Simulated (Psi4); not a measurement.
# GaF (SMILES [F][Ga]): wB97X-V/def2-TZVPPD

What is the energy change on altering one bond length of GaF at wB97X-V/def2-TZVPPD? 

Program for the calculation: Psi4 1.11.

1 further run of the same task is left out (set aside as unsound or not needed).

### 1 The structure to begin with

GaF has 2 atoms, charge 0, and is taken as a singlet. As SMILES, `[F][Ga]`. The coordinates come from a PBE0-D4/def2-TZVP relaxation.

Bond lengths: F1–Ga2 1.787 Å.

### 2 The energy at wB97X-V/def2-TZVPPD

Contents of input.json:

```json
{
 "schema_name": "qcschema_input",
 "schema_version": 1,
 "molecule": {
  "schema_name": "qcschema_molecule",
  "schema_version": 2,
  "symbols": ["F", "Ga"],
  "geometry": [0.0, 0.0, 0.01190527, 0.0, 0.0, 3.38799548],
  "molecular_charge": 0,
  "molecular_multiplicity": 1,
  "fix_symmetry": "c1",
  "fix_com": true,
  "fix_orientation": true
 },
 "driver": "energy",
 "model": {
  "method": "wb97x-v",
  "basis": "def2-TZVPPD"
 },
 "keywords": {
  "puream": true,
  "e_convergence": 1e-09,
  "d_convergence": 1e-08,
  "scf_type": "pk",
  "dft_radial_points": 99,
  "dft_spherical_points": 590
 }
}
```

On the command line:

```sh
$ psi4 --qcschema input.json -n 1 --memory 2200MB
```

stdout:

```text
[...]
  Running in c1 symmetry.
[...]
  Nuclear repulsion =   82.639971874448236
[...]
  Multiplicity = 1
[...]
  Nalpha       = 20
  Nbeta        = 20
[...]
    Number of basis functions: 94
[...]
   @RKS iter   1: -2022.89638839000804   -2.40489e+00   3.34747e-02 ADIIS/DIIS
[...]
   @RKS iter  12: -2024.58359673934979   -1.40972e-11   4.67707e-09 DIIS
[...]
    Orbital Energies [Eh]
    ---------------------
    Doubly Occupied:
       1A   -372.402917     2A    -45.962451     3A    -40.706445
       4A    -40.706445     5A    -40.703407     6A    -24.695355
       7A     -5.608318     8A     -3.894012     9A     -3.894012
      10A     -3.885799    11A     -1.238379    12A     -0.950607
      13A     -0.950607    14A     -0.945085    15A     -0.945085
      16A     -0.940435    17A     -0.552167    18A     -0.484072
      19A     -0.484072    20A     -0.370254
[...]
  @RKS Final Energy: -2024.58359673934979
   => Energetics <=
    Nuclear Repulsion Energy =             82.6399718744482357
    One-Electron Energy =               -2988.8516590209487731
    Two-Electron Energy =                 947.5636808763723593
    DFT Exchange-Correlation Energy =     -66.1052992474550649
    Empirical Dispersion Energy =           0.0000000000000000
    VV10 Nonlocal Energy =                  0.1697087782336434
    Total Energy =                      -2024.5835967393495594
[...]
 Multipole Moments:
 ------------------------------------------------------------------------------------
     Multipole            Electronic (a.u.)      Nuclear  (a.u.)        Total (a.u.)
 ------------------------------------------------------------------------------------
 L = 1.  Multiply by 2.5417464519 to convert [e a0] to [Debye]
 Dipole X            :         -0.0000000            0.0000000           -0.0000000
 Dipole Y            :         -0.0000000            0.0000000           -0.0000000
 Dipole Z            :       -104.2399354          105.1350073            0.8950719
 Magnitude           :                                                    0.8950719
[...]
```

The result, in JSON:

```text
{
 "driver": "energy",
 "model": {
  "method": "wb97x-v",
  "basis": "def2-TZVPPD"
 },
 "success": true,
 "return_result": -2024.5835967393498,
 "properties": {
  "calcinfo_nbasis": 94,
  "calcinfo_nmo": 94,
  "calcinfo_nalpha": 20,
  "calcinfo_nbeta": 20,
  "calcinfo_natom": 2,
  "nuclear_repulsion_energy": 82.63997187444824,
  "return_energy": -2024.5835967393498,
  "scf_one_electron_energy": -2988.851659020949,
  "scf_two_electron_energy": 947.5636808763724,
  "scf_vv10_energy": 0.16970877823364344,
  "scf_xc_energy": -66.10529924745506,
  "scf_dipole_moment": [-4.811172573472019e-17, -3.616456063173558e-15, 0.8950719489859722],
  "scf_total_energy": -2024.5835967393498,
  "scf_iterations": 12
 }
}
```

It took 35 s on 1 thread of Intel Xeon at 2.50GHz (Skylake/Cascade Lake), shared host; peak memory 0.72 GiB.

### 3 The distorted shape

Contents of job.json:

```json
{
  "schema_name": "qcschema_input",
  "schema_version": 1,
  "molecule": {
    "schema_name": "qcschema_molecule",
    "schema_version": 2,
    "symbols": ["F", "Ga"],
    "geometry": [0.0, 0.0, -4.03938408, 0.0, 0.0, 3.38799548],
    "molecular_charge": 0,
    "molecular_multiplicity": 1,
    "fix_symmetry": "c1",
    "fix_com": true,
    "fix_orientation": true
  },
  "driver": "energy",
  "model": {
    "method": "wb97x-v",
    "basis": "def2-TZVPPD"
  },
  "keywords": {
    "puream": true,
    "e_convergence": 1e-09,
    "d_convergence": 1e-08,
    "scf_type": "pk",
    "dft_radial_points": 99,
    "dft_spherical_points": 590
  }
}
```

On the command line:

```sh
$ psi4 --qcschema job.json -n 1 --memory 2200MB
```

stdout:

```text
[...]
  Running in c1 symmetry.
[...]
  Nuclear repulsion =   37.563719175272631
[...]
  Multiplicity = 1
[...]
  Nalpha       = 20
  Nbeta        = 20
[...]
    Number of basis functions: 94
[...]
   @RKS iter   1: -2022.75998814836930   -2.75867e+00   3.29880e-02 ADIIS/DIIS
[...]
   @RKS iter  16: -2024.41196489410027   -4.77485e-12   8.38661e-09 DIIS
[...]
    Orbital Energies [Eh]
    ---------------------
    Doubly Occupied:
       1A   -372.550934     2A    -46.108976     3A    -40.852252
       4A    -40.852252     5A    -40.851875     6A    -24.498028
       7A     -5.751551     8A     -4.034601     9A     -4.034601
      10A     -4.033087    11A     -1.089178    12A     -1.089178
      13A     -1.087783    14A     -1.087783    15A     -1.087289
      16A     -1.004501    17A     -0.554173    18A     -0.274526
      19A     -0.274526    20A     -0.271586
[...]
  @RKS Final Energy: -2024.41196489410027
   => Energetics <=
    Nuclear Repulsion Energy =             37.5637191752726309
    One-Electron Energy =               -2896.2685348902000442
    Two-Electron Energy =                 900.1434451162575670
    DFT Exchange-Correlation Energy =     -66.0227783060538940
    Empirical Dispersion Energy =           0.0000000000000000
    VV10 Nonlocal Energy =                  0.1721840106234734
    Total Energy =                      -2024.4119648941002652
[...]
 Multipole Moments:
 ------------------------------------------------------------------------------------
     Multipole            Electronic (a.u.)      Nuclear  (a.u.)        Total (a.u.)
 ------------------------------------------------------------------------------------
 L = 1.  Multiply by 2.5417464519 to convert [e a0] to [Debye]
 Dipole X            :         -0.0000000            0.0000000           -0.0000000
 Dipole Y            :         -0.0000000            0.0000000           -0.0000000
 Dipole Z            :        -62.5731047           68.6734032            6.1002985
 Magnitude           :                                                    6.1002985
[...]
```

The result, in JSON:

```text
{
 "driver": "energy",
 "model": {
  "method": "wb97x-v",
  "basis": "def2-TZVPPD"
 },
 "success": true,
 "return_result": -2024.4119648941003,
 "properties": {
  "calcinfo_nbasis": 94,
  "calcinfo_nmo": 94,
  "calcinfo_nalpha": 20,
  "calcinfo_nbeta": 20,
  "calcinfo_natom": 2,
  "nuclear_repulsion_energy": 37.56371917527263,
  "return_energy": -2024.4119648941003,
  "scf_one_electron_energy": -2896.2685348902,
  "scf_two_electron_energy": 900.1434451162576,
  "scf_vv10_energy": 0.17218401062347335,
  "scf_xc_energy": -66.0227783060539,
  "scf_dipole_moment": [-2.379810210051853e-17, -9.802540888110484e-15, 6.100298500391254],
  "scf_total_energy": -2024.4119648941003,
  "scf_iterations": 16
 }
}
```

Wall time 38 s (1 thread of Intel Xeon at 2.50GHz (Skylake/Cascade Lake), shared host); peak memory 0.69 GiB.

### 4 Summary of results

Level: wB97X-V/def2-TZVPPD.

```
                                                          quantity           value
                                         first shape: total energy  -2024.58360 Eh
                                        first shape: dipole moment          2.28 D
                                          first shape: HOMO energy       -10.08 eV
                                          first shape: LUMO energy         0.46 eV
                                        first shape: HOMO–LUMO gap        10.54 eV
                                     distorted shape: total energy  -2024.41196 Eh
                                    distorted shape: dipole moment         15.51 D
                                      distorted shape: HOMO energy        -7.39 eV
                                      distorted shape: LUMO energy        -2.27 eV
                                    distorted shape: HOMO–LUMO gap         5.12 eV
energy change with the F1–Ga2 bond stretched from 1.787 to 3.930 Å        4.670 eV
```

What this shows: With the F1–Ga2 bond stretched from 1.787 to 3.930 Å the energy rises by 4.67 eV (451 kJ/mol). The first shape isn't relaxed at this level, so the change isn't measured from a minimum.
